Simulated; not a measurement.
# Cl2GaHO: molecular dynamics

Purpose: to follow the molecule's vibrations and see whether its bonds hold. The start is relaxed first. Runs: 40 steps of 3 fs under a Langevin thermostat at 3000 K; 150 steps of 0.5 fs at constant energy, with velocities drawn for 1000 K.

Program: an electronic-structure code. Level of theory: RKS B3LYP-D4/def2-SVP. These are calculated values, not measurements.

**1. The system as given**

Bond lengths: Ga1–O2 1.790 Å, O2–H3 1.010 Å, Ga1–Cl4 2.240 Å, Ga1–Cl5 2.240 Å. Angles: Ga1–O2–H3 109.5°, O2–Ga1–Cl4 120.0°, O2–Ga1–Cl5 120.0°, Cl4–Ga1–Cl5 120.0°.

Coordinates:

```xyz
5

Ga    0.0000    0.0000    0.0000
O     0.0000    0.0000    1.7900
H    -0.9095   -0.2814    2.1271
Cl    1.9398    0.0000   -1.1200
Cl   -1.9398    0.0000   -1.1200
```

**2. Relaxing the start**

Input file input.yaml:

```yaml
crystal:
  periodic: [false, false, false]
  atoms:
    - { symbol: Ga, position_ang: [0.0, 0.0, 0.0] }
    - { symbol: O, position_ang: [0.0, 0.0, 1.79] }
    - { symbol: H, position_ang: [-0.9095, -0.2814, 2.1271] }
    - { symbol: Cl, position_ang: [1.9398, 0.0, -1.12] }
    - { symbol: Cl, position_ang: [-1.9398, 0.0, -1.12] }
basis:
  gaussian: { orbitals: def2-SVP }
hamiltonian:
  xc: b3lyp
  dispersion: d4
relax:
  f_tol: 0.02
  max_steps: 40
output:
  orbitals: {}
```

Run with:

```sh
dft run input.yaml --threads 1 --pin off --max-ram 2048MiB --backend cpu --events-out ev --progress --plain --runs-dir out
```

Log (excerpt; [...] marks lines left out):

```text
Warning: RAYON_NUM_THREADS=1 ignored (pool sized by the plan → 1); use --threads N
[...]
Functional definition: B3LYP
[...]
861 factors; integrals over basis functions are off by at most 3.2e-4 eV
[...]
mean field -79476.04517031 eV, -2920.6907892107 hartree, gradient 4.1e-5 eV, S^2 0.000000; 0 other end points of the search recorded, 0 dependent functions left out
[...]
reference -79476.04539614 eV, -2920.6907975098 hartree; 37, 37 occupied and 50, 50 virtual orbitals, 861 factors
relax step   1: F+E_penalty+E_count = -79476.25688104 eV  Δ(F+E_penalty+E_count) = +0.000e0 eV  max|allowed force component| = 1.604e0 eV/Å  Δτ_max = 0.0000 Å  (25 SCF iters, accepted)
[...]
relax step   5: F+E_penalty+E_count = -79476.46244384 eV  Δ(F+E_penalty+E_count) = +7.536e-4 eV  max|allowed force component| = 1.171e-1 eV/Å  Δτ_max = 0.0802 Å  (28 SCF iters, rejected (line search))
[...]
relax step   6: F+E_penalty+E_count = -79476.46775239 eV  Δ(F+E_penalty+E_count) = -4.555e-3 eV  max|allowed force component| = 3.650e-3 eV/Å  Δτ_max = 0.0240 Å  (27 SCF iters, accepted)
861 factors; integrals over basis functions are off by at most 3.5e-4 eV
[...]
mean field -79476.24745380 eV, -2920.6982229916 hartree, gradient 1.5e-5 eV, S^2 0.000000; 1 other end points of the search recorded, 0 dependent functions left out
[...]
reference -79476.24767539 eV, -2920.6982311351 hartree; 37, 37 occupied and 50, 50 virtual orbitals, 861 factors
Total energy: -79476.46797398 eV, -2920.7063269590 hartree
Atom 0 at    -0.016781    -0.035931    -0.029185 Å, force     0.003288     0.000511    -0.001098 eV/Å
Atom 1 at     0.004080    -0.122703     1.741457 Å, force    -0.003650     0.000569     0.001665 eV/Å
Atom 2 at    -0.878292    -0.155499     2.136738 Å, force     0.003281    -0.000784     0.001774 eV/Å
Atom 3 at     1.848761     0.046892    -1.058094 Å, force    -0.000716    -0.000382     0.000251 eV/Å
Atom 4 at    -1.867268    -0.014158    -1.113816 Å, force    -0.002202     0.000086    -0.002591 eV/Å
Dipole moment:    -0.274375    -0.013683     0.192020 e Å
```

Wall time 26 s (1 thread of Arm Neoverse V2, shared host); peak memory 0.19 GiB.

The steps of the relaxation:

| step | energy from step 1 (eV) | largest force component (eV/Å) |
| --- | --- | --- |
| 1 | 0.0000 | 1.6038 |
| 2 | -0.0603 | 2.9545 |
| 3x | -0.0209 | 3.1877 |
| 4 | -0.2063 | 0.3264 |
| 5x | -0.2056 | 0.1171 |
| 6 | -0.2109 | 0.0037 |

Step 1 is the start. 2 steps were tried and not accepted (marked x).

After: Bond lengths: Ga1–O2 1.773 Å, O2–H3 0.967 Å, Ga1–Cl4 2.132 Å, Ga1–Cl5 2.145 Å. Angles: Ga1–O2–H3 113.5°, O2–Ga1–Cl4 118.3°, O2–Ga1–Cl5 121.0°, Cl4–Ga1–Cl5 120.7°.

**3. Run 1**

40 steps of 3 fs under a Langevin thermostat at 3000 K, from the relaxed start.

Input file input.yaml:

```yaml
crystal:
  periodic: [false, false, false]
  atoms:
    - { symbol: Ga, position_ang: [-0.016781, -0.035931, -0.029185] }
    - { symbol: O, position_ang: [0.00408, -0.122703, 1.741457] }
    - { symbol: H, position_ang: [-0.878292, -0.155499, 2.136738] }
    - { symbol: Cl, position_ang: [1.848761, 0.046892, -1.058094] }
    - { symbol: Cl, position_ang: [-1.867268, -0.014158, -1.113816] }
basis:
  gaussian: { orbitals: def2-SVP }
hamiltonian:
  xc: b3lyp
  dispersion: d4
md:
  timestep: 3.0
  n_steps: 40
  ensemble: nvt_langevin
  temperature: 3000.0
  initial_velocities: maxwell_boltzmann
  seed: 18597
  friction: 0.02
```

Run with:

```sh
dft run input.yaml --threads 1 --pin off --max-ram 2048MiB --backend cpu --events-out ev --progress --plain --runs-dir out
```

Log (excerpt; [...] marks lines left out):

```text
Warning: RAYON_NUM_THREADS=1 ignored (pool sized by the plan → 1); use --threads N
[...]
Functional definition: B3LYP
[...]
862 factors; integrals over basis functions are off by at most 3.1e-4 eV
[...]
mean field -79476.24745376 eV, -2920.6982229904 hartree, gradient 1.3e-5 eV, S^2 0.000000; 0 other end points of the search recorded, 0 dependent functions left out
[...]
reference -79476.24767566 eV, -2920.6982311450 hartree; 37, 37 occupied and 50, 50 virtual orbitals, 862 factors
md step     0: t =     0.00 fs  T =  2400.0 K  F+E_penalty+E_count = -79476.46775234 eV  E_kin = 1.551120 eV  (27 SCF iters)
[...]
md step    10: t =    30.00 fs  T = 252493.7 K  F+E_penalty+E_count = -79464.68271111 eV  E_kin = 163.186645 eV  (57 SCF iters, 85 dispersion substeps)
[...]
md step    20: t =    60.00 fs  T = 75819.2 K  F+E_penalty+E_count = -79462.04774850 eV  E_kin = 49.001945 eV  (104 SCF iters, 85 dispersion substeps)
[...]
md step    30: t =    90.00 fs  T = 20354.8 K  F+E_penalty+E_count = -79461.71750854 eV  E_kin = 13.155336 eV  (164 SCF iters, 85 dispersion substeps)
[...]
md step    39: t =   117.00 fs  T =  5757.2 K  F+E_penalty+E_count = -79461.39636792 eV  E_kin = 3.720882 eV  (162 SCF iters, 49 dispersion substeps)
[...]
md step    40: t =   120.00 fs  T =  5010.5 K  F+E_penalty+E_count = -79461.39404898 eV  E_kin = 3.238287 eV  (497 SCF iters, 49 dispersion substeps)
Total energy: -79461.39442306 eV, -2920.1523841798 hartree
Atom 0 at     0.057689     0.069783     0.179926 Å, force     1.109761    -0.495697    -1.012405 eV/Å
Atom 1 at     4.892694    -0.108723     1.061223 Å, force    -0.196731    -0.040304    -0.148828 eV/Å
Atom 2 at  -101.835567    13.578555    29.364820 Å, force     0.000116    -0.000017    -0.000038 eV/Å
Atom 3 at     2.092103    -0.873247    -1.605471 Å, force    -0.327142     0.297069     1.130055 eV/Å
Atom 4 at    -0.923192     0.357145    -1.763026 Å, force    -0.586005     0.238948     0.031215 eV/Å
Dipole moment:    -5.364128     0.805671     1.904805 e Å
```

It took 5.2 min on 1 thread of Arm Neoverse V2, shared host; peak memory 0.22 GiB.

**4. What the atoms did**

One step in 2; energies are changes from step 0:

| time (fs) | T (K) | potential energy change (meV/atom) |
| --- | --- | --- |
| 0.0 | 2400 | 0.0 |
| 6.0 | 2016 | 210.5 |
| 12.0 | 113838 | 2129.4 |
| 18.0 | 394127 | 1718.8 |
| 24.0 | 315552 | 2061.9 |
| 30.0 | 252494 | 2357.0 |
| 36.0 | 202399 | 2559.5 |
| 42.0 | 161446 | 2672.9 |
| 48.0 | 130075 | 2760.7 |
| 54.0 | 100562 | 2832.3 |
| 60.0 | 75819 | 2884.0 |
| 66.0 | 60063 | 2917.0 |
| 72.0 | 39807 | 2940.8 |
| 78.0 | 32334 | 2941.5 |
| 84.0 | 24802 | 2940.7 |
| 90.0 | 20355 | 2950.0 |
| 96.0 | 15567 | 2968.6 |
| 102.0 | 12426 | 2987.5 |
| 108.0 | 7683 | 2999.4 |
| 114.0 | 7633 | 3012.4 |
| 120.0 | 5011 | 3014.7 |

time (fs), T (K) and a bar:
```
      0.0       2400 
      6.0       2016 
      9.0       3724 
     15.0     438472 ##############################
     21.0     356958 ########################
     27.0     278168 ###################
     30.0     252494 #################
     36.0     202399 ##############
     42.0     161446 ###########
     48.0     130075 #########
     51.0     115076 ########
     57.0      87077 ######
     63.0      66668 ####
     69.0      49605 ###
     72.0      39807 ###
     78.0      32334 ##
     84.0      24802 ##
     90.0      20355 #
     93.0      17263 #
     99.0      13715 #
    105.0      10296 #
    111.0       8755 
    114.0       7633 
    120.0       5011
```

Bonds that form or break, judged by distance (formed within 1.15 times the sum of covalent radii and held on average over 12 fs, broken when stretched by half; pairs already stretched at the start don't count as bonds):

| time (fs) | bond | event |
| --- | --- | --- |
| 15.0 | O2–H3 | breaks |
| 36.0 | Ga1–O2 | breaks |

Reading of run 1. The run blows up, reaching 438472 K, so it describes no real motion.

**5. Run 2**

150 steps of 0.5 fs at constant energy, with velocities drawn for 1000 K, from the relaxed start.

input.yaml: that of step 3 with these lines changed.

```diff
@@ -14,8 +14,7 @@
 md:
-  timestep: 3.0
-  n_steps: 40
-  ensemble: nvt_langevin
-  temperature: 3000.0
+  timestep: 0.5
+  n_steps: 150
+  ensemble: nve
+  temperature: 1000.0
   initial_velocities: maxwell_boltzmann
-  seed: 18597
-  friction: 0.02
+  seed: 79902
```

Run with:

```sh
dft run input.yaml --threads 1 --pin off --max-ram 2048MiB --backend cpu --events-out ev --progress --plain --runs-dir out
```

Log (excerpt; [...] marks lines left out):

```text
Warning: RAYON_NUM_THREADS=1 ignored (pool sized by the plan → 1); use --threads N
[...]
Functional definition: B3LYP
[...]
862 factors; integrals over basis functions are off by at most 3.1e-4 eV
[...]
mean field -79476.24745376 eV, -2920.6982229904 hartree, gradient 1.3e-5 eV, S^2 0.000000; 0 other end points of the search recorded, 0 dependent functions left out
[...]
reference -79476.24767566 eV, -2920.6982311450 hartree; 37, 37 occupied and 50, 50 virtual orbitals, 862 factors
md step     0: t =     0.00 fs  T =  1000.0 K  F+E_penalty+E_count = -79476.46775234 eV  E_kin = 0.387780 eV  conserved = -79476.07997235 eV  (27 SCF iters)
[...]
md step    19: t =     9.50 fs  T =   716.7 K  F+E_penalty+E_count = -79476.35706934 eV  E_kin = 0.277928 eV  conserved = -79476.07914148 eV  (26 SCF iters, 3 dispersion substeps)
[...]
md step    38: t =    19.00 fs  T =   443.2 K  F+E_penalty+E_count = -79476.24928348 eV  E_kin = 0.171877 eV  conserved = -79476.07740687 eV  (26 SCF iters, 3 dispersion substeps)
[...]
md step    57: t =    28.50 fs  T =   231.4 K  F+E_penalty+E_count = -79476.16738562 eV  E_kin = 0.089732 eV  conserved = -79476.07765339 eV  (22 SCF iters, 3 dispersion substeps)
[...]
md step    74: t =    37.00 fs  T =   183.9 K  F+E_penalty+E_count = -79476.14859617 eV  E_kin = 0.071301 eV  conserved = -79476.07729513 eV  (28 SCF iters, 3 dispersion substeps)
md step    75: t =    37.50 fs  T =   232.6 K  F+E_penalty+E_count = -79476.16834436 eV  E_kin = 0.090216 eV  conserved = -79476.07812878 eV  (27 SCF iters, 3 dispersion substeps)
```

**6. The output, continued: dynamics from the start**

The log, continued (excerpt; [...] marks lines left out):

```text
md step    76: t =    38.00 fs  T =   306.7 K  F+E_penalty+E_count = -79476.19822663 eV  E_kin = 0.118941 eV  conserved = -79476.07928530 eV  (26 SCF iters, 3 dispersion substeps)
[...]
md step    94: t =    47.00 fs  T =   359.0 K  F+E_penalty+E_count = -79476.21901767 eV  E_kin = 0.139226 eV  conserved = -79476.07979145 eV  (27 SCF iters, 3 dispersion substeps)
[...]
md step   112: t =    56.00 fs  T =   529.4 K  F+E_penalty+E_count = -79476.28528936 eV  E_kin = 0.205281 eV  conserved = -79476.08000825 eV  (27 SCF iters, 3 dispersion substeps)
[...]
md step   130: t =    65.00 fs  T =   553.1 K  F+E_penalty+E_count = -79476.29429394 eV  E_kin = 0.214474 eV  conserved = -79476.07982038 eV  (26 SCF iters, 3 dispersion substeps)
[...]
md step   148: t =    74.00 fs  T =   586.0 K  F+E_penalty+E_count = -79476.30711465 eV  E_kin = 0.227255 eV  conserved = -79476.07985976 eV  (27 SCF iters, 3 dispersion substeps)
[...]
md step   149: t =    74.50 fs  T =   561.9 K  F+E_penalty+E_count = -79476.29726702 eV  E_kin = 0.217907 eV  conserved = -79476.07936049 eV  (27 SCF iters, 3 dispersion substeps)
[...]
md step   150: t =    75.00 fs  T =   510.0 K  F+E_penalty+E_count = -79476.27644913 eV  E_kin = 0.197767 eV  conserved = -79476.07868170 eV  (28 SCF iters, 3 dispersion substeps)
Total energy: -79476.27667154 eV, -2920.6992967238 hartree
Atom 0 at    -0.052807    -0.111131     0.008658 Å, force     0.311610     0.500262    -0.296757 eV/Å
Atom 1 at     0.170610     0.021330     1.757138 Å, force    -1.694204    -1.338910     1.083238 eV/Å
Atom 2 at    -0.560079    -0.483566     2.237818 Å, force     1.304043     1.078551    -0.629511 eV/Å
Atom 3 at     1.768967     0.084078    -1.057402 Å, force     0.406493    -0.071064    -0.260081 eV/Å
Atom 4 at    -1.800823     0.040884    -1.198889 Å, force    -0.327942    -0.168838     0.103112 eV/Å
Dipole moment:    -0.343274    -0.283049     0.287005 e Å
```

Wall time 9 min (1 thread of Arm Neoverse V2, shared host); peak memory 0.19 GiB.

**7. The trajectory**

One step in 6; energies are changes from step 0:

| time (fs) | T (K) | potential energy change (meV/atom) | total energy change (meV/atom) |
| --- | --- | --- | --- |
| 0.0 | 1000 | 0.0 | 0.00 |
| 3.0 | 913 | 6.9 | 0.15 |
| 6.0 | 660 | 26.8 | 0.46 |
| 9.0 | 784 | 16.7 | 0.01 |
| 12.0 | 694 | 23.8 | 0.05 |
| 15.0 | 462 | 42.2 | 0.46 |
| 18.0 | 583 | 32.5 | 0.09 |
| 21.0 | 566 | 33.6 | 0.01 |
| 24.0 | 316 | 53.5 | 0.44 |
| 27.0 | 346 | 50.9 | 0.19 |
| 30.0 | 371 | 48.8 | 0.02 |
| 33.0 | 182 | 63.8 | 0.43 |
| 36.0 | 247 | 58.7 | 0.29 |
| 39.0 | 372 | 48.7 | 0.02 |
| 42.0 | 223 | 60.6 | 0.38 |
| 45.0 | 234 | 59.8 | 0.42 |
| 48.0 | 365 | 49.4 | 0.09 |
| 51.0 | 295 | 55.0 | 0.31 |
| 54.0 | 324 | 52.9 | 0.53 |
| 57.0 | 481 | 40.4 | 0.17 |
| 60.0 | 487 | 40.0 | 0.24 |
| 63.0 | 433 | 44.5 | 0.53 |
| 66.0 | 455 | 42.5 | 0.24 |
| 69.0 | 452 | 42.7 | 0.21 |
| 72.0 | 380 | 48.6 | 0.54 |
| 75.0 | 510 | 38.3 | 0.26 |

time (fs), T (K) and a bar:
```
      0.0       1000 ##############################
      3.5        943 ############################
      6.5        649 #################
     10.0        635 #################
     13.0        678 ##################
     16.5        591 ###############
     19.5        431 ##########
     23.0        360 #######
     26.0        454 ##########
     29.5        347 #######
     32.5        162 
     36.0        247 ###
     39.0        372 ########
     42.5        285 ####
     45.5        200 #
     49.0        246 ###
     52.0        426 #########
     55.5        483 ###########
     58.5        344 #######
     62.0        530 #############
     65.0        553 ##############
     68.5        386 ########
     71.5        389 ########
     75.0        510 ############
```

**8. Frames from the trajectory**

Positions (Å) and forces (eV/Å):

```xyz
5
time_fs=9.5 T=717 dE=0.1107
Ga   -0.040   -0.063   -0.024    0.398    0.258    0.590
O     0.060   -0.108    1.765    1.525   -0.658   -1.596
H    -0.603    0.225    2.332   -1.476    0.566    0.817
Cl    1.854    0.067   -1.057   -0.369   -0.124    0.183
Cl   -1.860    0.002   -1.142   -0.077   -0.041    0.006
5
time_fs=19.0 T=443 dE=0.2185
Ga   -0.058   -0.088   -0.013    0.834    0.394    0.209
O     0.123   -0.091    1.772    1.573   -1.890   -2.001
H    -0.399    0.502    2.240   -1.833    1.776    1.493
Cl    1.850    0.084   -1.051   -0.530   -0.199    0.185
Cl   -1.854    0.017   -1.169   -0.043   -0.081    0.114
5
time_fs=28.0 T=218 dE=0.3059
Ga   -0.067   -0.106   -0.001    0.856    0.297   -0.603
O     0.177   -0.074    1.761    1.166   -2.203   -1.250
H    -0.299    0.640    2.088   -1.648    2.233    1.514
Cl    1.836    0.096   -1.042   -0.449   -0.217    0.068
Cl   -1.850    0.030   -1.193    0.075   -0.110    0.271
5
time_fs=37.5 T=233 dE=0.2994
Ga   -0.066   -0.121    0.005    0.419    0.482   -0.668
O     0.214   -0.048    1.750    0.930   -1.895   -0.931
H    -0.244    0.652    2.144   -1.387    1.808    1.336
Cl    1.810    0.103   -1.032   -0.128   -0.234   -0.122
Cl   -1.844    0.041   -1.212    0.166   -0.161    0.386
5
time_fs=47.0 T=359 dE=0.2487
Ga   -0.061   -0.130    0.003   -0.099    0.700    0.100
O     0.234   -0.019    1.751    0.486   -0.778   -0.695
H    -0.281    0.526    2.327   -0.850    0.496    0.520
Cl    1.782    0.104   -1.024    0.329   -0.223   -0.325
Cl   -1.834    0.048   -1.221    0.134   -0.195    0.400
5
time_fs=56.0 T=529 dE=0.1825
Ga   -0.057   -0.131    0.002   -0.266    0.596    0.474
O     0.244    0.004    1.757   -0.093   -0.190   -0.387
H    -0.463    0.258    2.357   -0.311   -0.061    0.024
Cl    1.763    0.101   -1.024    0.667   -0.154   -0.462
Cl   -1.822    0.050   -1.221    0.004   -0.190    0.351
5
time_fs=65.5 T=519 dE=0.1870
Ga   -0.056   -0.124    0.005    0.126    0.547    0.071
O     0.231    0.022    1.759   -1.638   -0.546    0.257
H    -0.632   -0.155    2.213    0.989    0.279   -0.107
Cl    1.758    0.094   -1.035    0.701   -0.090   -0.483
Cl   -1.809    0.048   -1.213   -0.178   -0.189    0.263
5
time_fs=75.0 T=510 dE=0.1913
Ga   -0.053   -0.111    0.009    0.312    0.500   -0.297
O     0.171    0.021    1.757   -1.694   -1.339    1.083
H    -0.560   -0.484    2.238    1.304    1.079   -0.629
Cl    1.769    0.084   -1.057    0.406   -0.071   -0.260
Cl   -1.801    0.041   -1.199   -0.328   -0.169    0.103
```

On run 2: The temperature starts at 1000 K and averages 390 K in the second half, where it ranges from 180 to 592 K. About half is expected from a start at a minimum: kinetic energy passes into potential energy until both shares match. The total energy strays from its start by at most 0.56 meV/atom, 1.6 % of the mean kinetic energy, which is good for a step of 0.5 fs. The bonds all hold.

**9. What came out**

| quantity | value |
| --- | --- |
| relaxation of the start | 3 moves, 0.211 eV lower |
| run 1: length | 40 steps of 3 fs |
| run 1: temperature, first and last step | 2400 and 5011 K |
| run 1: temperature, second half | mean 26663 K, from 5011 to 75819 K |
| run 1: potential energy, second half | +2960 meV/atom from this run's first step |
| run 1: bonds formed or broken | 2 |
| run 2: length | 150 steps of 0.5 fs |
| run 2: temperature, first and last step | 1000 and 510 K |
| run 2: temperature, second half | mean 390 K, from 180 to 592 K |
| run 2: potential energy, second half | +48 meV/atom from this run's first step |
| run 2: largest change of the total energy | 0.56 meV/atom |
| run 2: bonds formed or broken | 0 |

Mean temperatures of the second halves: none that means anything (unstable run), 390 K. Bonds changed in run 1 (an artefact of the unstable or too long step). A run of 75 fs with 5 atoms shows the motion but fixes no equilibrium value. The nuclei move classically, without zero-point motion, which matters most for hydrogen.
